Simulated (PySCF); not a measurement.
# [Ti(OCHMe2)3Cl]: geometry, NMR shifts and electronic excitations, part 2 of 2

PySCF 2.14.0. Atoms count from 0.

## (5) NMR shieldings: KT3/pcSseg-1

Job settings and geometry (Å):

```
{"job": {"kind": "nmr", "xc": "KT3", "basis": "pcSseg-1", "pop": false}, "charge": 0, "multiplicity": 1}
C     -2.294507     2.776932    -1.034763
C     -1.422924     2.457612     0.166828
C     -0.188437     3.339445     0.250512
O     -1.040052     1.104004     0.101109
Ti     0.176814    -0.056075    -0.415607
Cl     0.809059     0.536868    -2.479887
O     -0.480261    -1.692983    -0.432352
C     -1.587880    -2.506441    -0.133085
C     -1.942971    -2.364774     1.337346
C     -2.742466    -2.152733    -1.054651
O      1.619501     0.056917     0.589971
C      2.911855    -0.426764     0.857770
C      3.050010    -1.858585     0.369054
C      3.919834     0.513832     0.220467
H     -1.719612     2.627293    -1.961860
H     -3.171759     2.114168    -1.061957
H     -2.645651     3.819254    -1.000381
H     -2.018576     2.577378     1.091279
H      0.432472     3.055462     1.112826
H      0.415928     3.224651    -0.663736
H     -0.467978     4.398626     0.353918
H     -1.277107    -3.549880    -0.329361
H     -2.769989    -3.037623     1.609393
H     -2.249803    -1.328632     1.552343
H     -1.075442    -2.607358     1.968751
H     -3.063860    -1.114611    -0.873500
H     -3.601300    -2.819687    -0.885941
H     -2.433895    -2.239662    -2.106548
H      3.042493    -0.407451     1.956497
H      4.034150    -2.271811     0.636445
H      2.944186    -1.897503    -0.727316
H      2.270861    -2.496216     0.811713
H      3.764209     0.542773    -0.869174
H      4.950203     0.185230     0.423892
H      3.793679     1.534016     0.610862
```

Method: GIAO KT3/pcSseg-1 NMR shielding, non-relativistic, gas phase.

The program printed:

```text
coarse grid: 127840 points
cycle   1  E = -1906.7166359413  dE =  1.057e+00  |g| = 1.669e+00  |ddm| = 5.306e+00
cycle   2  E = -1892.1648727666  dE =  1.455e+01  |g| = 9.341e+00  |ddm| = 5.102e+00
cycle   3  E = -1906.6469664724  dE = -1.448e+01  |g| = 1.699e+00  |ddm| = 4.421e+00
cycle   4  E = -1906.8892728325  dE = -2.423e-01  |g| = 1.435e+00  |ddm| = 2.509e+00
cycle   5  E = -1907.2544076164  dE = -3.651e-01  |g| = 2.774e-01  |ddm| = 8.101e-01
cycle   6  E = -1907.2676303237  dE = -1.322e-02  |g| = 1.208e-01  |ddm| = 2.881e-01
cycle   7  E = -1907.2713378668  dE = -3.708e-03  |g| = 2.296e-02  |ddm| = 1.160e-01
cycle   8  E = -1907.2713710129  dE = -3.315e-05  |g| = 1.999e-02  |ddm| = 2.900e-02
cycle   9  E = -1907.2714461052  dE = -7.509e-05  |g| = 5.942e-03  |ddm| = 1.530e-02
cycle  10  E = -1907.2714537197  dE = -7.614e-06  |g| = 1.010e-03  |ddm| = 4.495e-03
final grid: 272312 points
cycle  11  E = -1907.2713701687  dE =  1.984e-06  |g| = 3.476e-03  |ddm| = 6.544e-03
cycle  12  E = -1907.2713237646  dE =  4.640e-05  |g| = 1.509e-02  |ddm| = 1.268e-02
cycle  13  E = -1907.2713718906  dE = -4.813e-05  |g| = 2.303e-03  |ddm| = 9.347e-03
cycle  14  E = -1907.2713731113  dE = -1.221e-06  |g| = 1.615e-04  |ddm| = 1.913e-03
cycle  15  E = -1907.2713731161  dE = -4.768e-09  |g| = 7.128e-05  |ddm| = 1.652e-04
cycle  16  E = -1907.2713731170  dE = -8.990e-10  |g| = 2.936e-05  |ddm| = 6.341e-05
converged SCF energy = -1907.2713731170

GIAO shielding tensors (ppm)
atom      isotropic    diamagn.    paramagn.     s11        s22        s33       span
  0 C      156.935     249.154     -92.219    138.525    151.057    181.224     42.699
  1 C       97.948     240.103    -142.155     69.625     76.925    147.294     77.669
  2 C      154.363     252.587     -98.224    136.784    147.299    179.006     42.222
  3 O      -78.031     416.167    -494.197   -322.825   -141.694    230.427    553.253
  4 Ti    -338.807    1621.903   -1960.710   -391.143   -354.367   -270.911    120.233
  5 Cl     498.325    1157.675    -659.350    227.252    315.003    952.719    725.467
  6 O      -80.762     416.096    -496.858   -362.879    -80.693    201.284    564.163
  7 C       99.787     241.769    -141.982     71.011     80.734    147.616     76.605
  8 C      154.557     252.314     -97.757    136.780    146.416    180.474     43.694
  9 C      155.135     250.869     -95.734    137.732    147.424    180.250     42.519
 10 O      -73.511     416.457    -489.967   -342.194    -87.214    208.876    551.070
 11 C       98.997     239.633    -140.636     72.287     77.501    147.203     74.915
 12 C      154.787     252.294     -97.507    138.721    146.823    178.817     40.096
 13 C      157.397     248.798     -91.401    139.934    150.969    181.287     41.353
 14 H       29.583      32.200      -2.616     27.169     28.820     32.762      5.593
 15 H       29.907      31.065      -1.158     26.692     28.084     34.946      8.255
 16 H       30.397      27.038       3.359     26.420     28.617     36.154      9.734
 17 H       27.111      31.428      -4.318     25.078     26.310     29.944      4.865
 18 H       29.356      34.534      -5.179     26.853     27.020     34.195      7.342
 19 H       29.624      34.143      -4.519     26.912     28.878     33.083      6.171
 20 H       30.157      28.494       1.662     26.413     28.291     35.766      9.353
 21 H       27.259      30.340      -3.081     24.763     26.627     30.386      5.623
 22 H       30.252      28.880       1.372     26.594     28.303     35.858      9.264
 23 H       29.979      35.287      -5.308     27.217     29.293     33.428      6.211
 24 H       29.833      33.705      -3.872     26.768     28.058     34.674      7.906
 25 H       29.827      34.281      -4.455     27.144     28.494     33.841      6.697
 26 H       30.242      27.806       2.435     26.663     28.206     35.856      9.193
 27 H       29.588      31.531      -1.943     26.978     27.466     34.321      7.343
 28 H       27.126      31.465      -4.339     25.153     26.124     30.101      4.948
 29 H       30.135      28.076       2.059     26.403     28.315     35.686      9.283
 30 H       29.866      33.772      -3.906     27.451     29.258     32.890      5.439
 31 H       29.422      34.479      -5.057     26.514     27.109     34.643      8.128
 32 H       29.637      32.060      -2.422     27.384     28.599     32.929      5.545
 33 H       30.423      26.747       3.676     26.394     28.710     36.165      9.771
 34 H       29.887      31.166      -1.279     26.762     28.018     34.880      8.118
```

Wall time 2.3 min (2 threads of Intel Xeon Platinum 8375C at 2.90GHz, shared host); peak memory 3 GiB.

Key values: σ C1 98.9, C0 155.5, O3 -77.4, Ti4 -339, H17 27.17, H14 29.90 ppm (means over like atoms).

## (6) Run by run: NMR shifts

Shifts (ppm), means over like atoms, with basis size and wall time:

```
          run    C1    C0   H17   H14     O3  Cl5  functions     time
PBE0/pcSseg-1  81.5  27.3  3.92  1.41  412.9  422        378  2.6 min
 KT3/pcSseg-1  83.4  26.8  4.15  1.42  406.5  436        378  2.3 min
```

## (7) Results

What follows sums up all 2 parts.

| quantity | value |
| --- | --- |
| point group | C1 |
| rotational constants (main isotopes) | 0.49, 0.43, 0.30 GHz |
| ¹³C shifts against TMS (PBE0/pcSseg-1, means over atoms taken as alike) | 81.5, 27.3 ppm |
| ¹H shifts against TMS (PBE0/pcSseg-1, means over atoms taken as alike) | 3.92, 1.41 ppm |
| ¹⁷O shifts against H2O (PBE0/pcSseg-1, means over atoms taken as alike) | 412.9 ppm |
| ³⁵Cl shifts against HCl (PBE0/pcSseg-1) | 422 ppm |
| shieldings of Ti (PBE0/pcSseg-1) | Ti4 -230.6 ppm |
| lowest singlet (PBE0/def2-SVPD) | 4.93 eV (251 nm), f = 0.000 |
| brightest single state of those computed | state 6, 5.40 eV, f = 0.028 |
| lowest triplet | 4.65 eV |
| range of the shift of Cl5 | 422 to 436 ppm |

The start of the PBE0/def2-SVP relaxation was shaken at random by about 0.01 Å, so part of the energy gained, and of the first lengths quoted, undoes that. The optimisation took 45 steps and gained 0.850 eV; among the close pairs (by a distance rule), Ti4–C7 changed most, from 2.760 to 3.033 Å. At PBE0/pcSseg-1: The widest tensor belongs to Cl5: span 753 ppm, with a paramagnetic part of -634 ppm. The first singlet state (HOMO−1→LUMO 0.92) lies at 4.93 eV and is dark; of the 10 states computed, the strongest absorption comes from state 6 at 5.40 eV. The lowest triplet lies 0.29 eV below the lowest singlet (triplets in Tamm-Dancoff, singlets in full TDDFT). Among the atoms with a shift in every run: In ppm, Cl5 moves most: its shift spreads over 14 ppm, from 422 (PBE0/pcSseg-1) to 436 (KT3/pcSseg-1). The geometry optimisation behind these runs did not converge, so the values belong to an unrelaxed structure.
